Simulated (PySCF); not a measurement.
# SrF (SMILES [F][Sr]): UCISD/STO-6G

What is the vertical ionisation energy of SrF at UCISD/STO-6G? The job is set up through a Python script.

The calculation is run with PySCF 2.14.0.

10 further runs of the same task are left out: 10 set aside as unsound or not needed.

## (1) Starting point

The species is SrF (2 atoms), meant as a doublet with charge 0. SMILES: `[F][Sr]`. The coordinates come from a PBE0-D4/def2-TZVP relaxation.

Bond lengths: F1–Sr2 2.082 Å.

## (2) The energy at UCISD/STO-6G

Contents of run.py:

```python
from pyscf import gto, ci

system = gto.Mole()
system.atom = [
    ('F', (0.000000, 0.000000, -0.069330)),
    ('Sr', (-0.000000, -0.000000, 2.012350)),
]
system.max_memory = 1860
system.spin = 1
system.verbose = 3
system.basis = 'sto-6g'
system.build()

mf = system.UHF()
mf.conv_tol = 1e-10
mf.kernel()
if not mf.converged:
    mf = mf.newton().run(mf.mo_coeff, mf.mo_occ)

cisd = ci.CISD(mf, frozen=15)
cisd.kernel()
e_final = cisd.e_tot
print(f'total energy: {e_final:.8f} hartree')
```

Launch:

```console
$ OMP_NUM_THREADS=1 python run.py
```

The program printed:

```text
converged SCF energy = -3215.62640970467  <S^2> = 0.76675114  2S+1 = 2.0166816
E(UCISD) = -3215.663017192355  E_corr = -0.03660748768487324
total energy: -3215.66301719 hartree
```

Run time: 1.6 s. Hardware: 1 thread of Arm Neoverse V1, shared host; peak memory 0.12 GiB.

## (3) The singlet cation, same level

Contents of geometry.xyz:

```xyz
2

F      0.000000     0.000000    -0.069330
Sr     0.000000     0.000000     2.012350
```

Contents of run.py:

```python
from pyscf import gto, scf, ci

mol = gto.M(
    atom='geometry.xyz',
    verbose=3,
    charge=1,
    basis='sto-6g',
    max_memory=1860,
    spin=0,
)

mf = scf.RHF(mol)
mf.conv_tol = 1e-10
mf.kernel()
if not mf.converged:
    mf = mf.newton().run(mf.mo_coeff, mf.mo_occ)

cisd = ci.CISD(mf, frozen=15)
cisd.kernel()
energy = cisd.e_tot
print('Final energy', energy)
```

Launch:

```console
$ OMP_NUM_THREADS=1 python run.py
```

The program printed:

```text
converged SCF energy = -3215.57318487147
E(RCISD) = -3215.623854106947  E_corr = -0.05066923547683366
Final energy -3215.6238541069465
```

Run time: 1.4 s. Hardware: 1 thread of Arm Neoverse V1, shared host; peak memory 0.11 GiB.

## (4) Results

At UCISD/STO-6G, 15 core orbitals frozen:

| quantity | value |
| --- | --- |
| doublet SrF: total energy | -3215.66302 Eh |
| doublet SrF: dipole moment (Hartree–Fock density) | 3.92 D |
| doublet SrF: HOMO energy (Hartree–Fock orbitals) (highest over α and β) | -1.57 eV |
| doublet SrF: LUMO energy (Hartree–Fock orbitals) (lowest over α and β) | 6.91 eV |
| doublet SrF: correlation energy (15 core orbitals frozen) | -36.6 mEh |
| doublet SrF: ⟨S²⟩ of the reference determinant | 0.767 |
| singlet cation: total energy | -3215.62385 Eh |
| singlet cation: HOMO energy (Hartree–Fock orbitals) | -10.81 eV |
| singlet cation: LUMO energy (Hartree–Fock orbitals) | -1.31 eV |
| singlet cation: HOMO–LUMO gap (Hartree–Fock orbitals) | 9.50 eV |
| singlet cation: correlation energy (15 core orbitals frozen) | -50.7 mEh |
| vertical ionisation energy (to the singlet cation), in doubt | 1.066 eV |

Removing an electron at fixed nuclei costs 1.07 eV (25 kcal/mol). Only the singlet of the ionised species was computed; a triplet could lie lower. In a minimal basis such a difference can be off by several eV, whatever the method. Relativity is left out (doublet SrF) although the molecule holds a heavy atom. Relativity is left out (singlet cation) although the molecule holds a heavy atom.
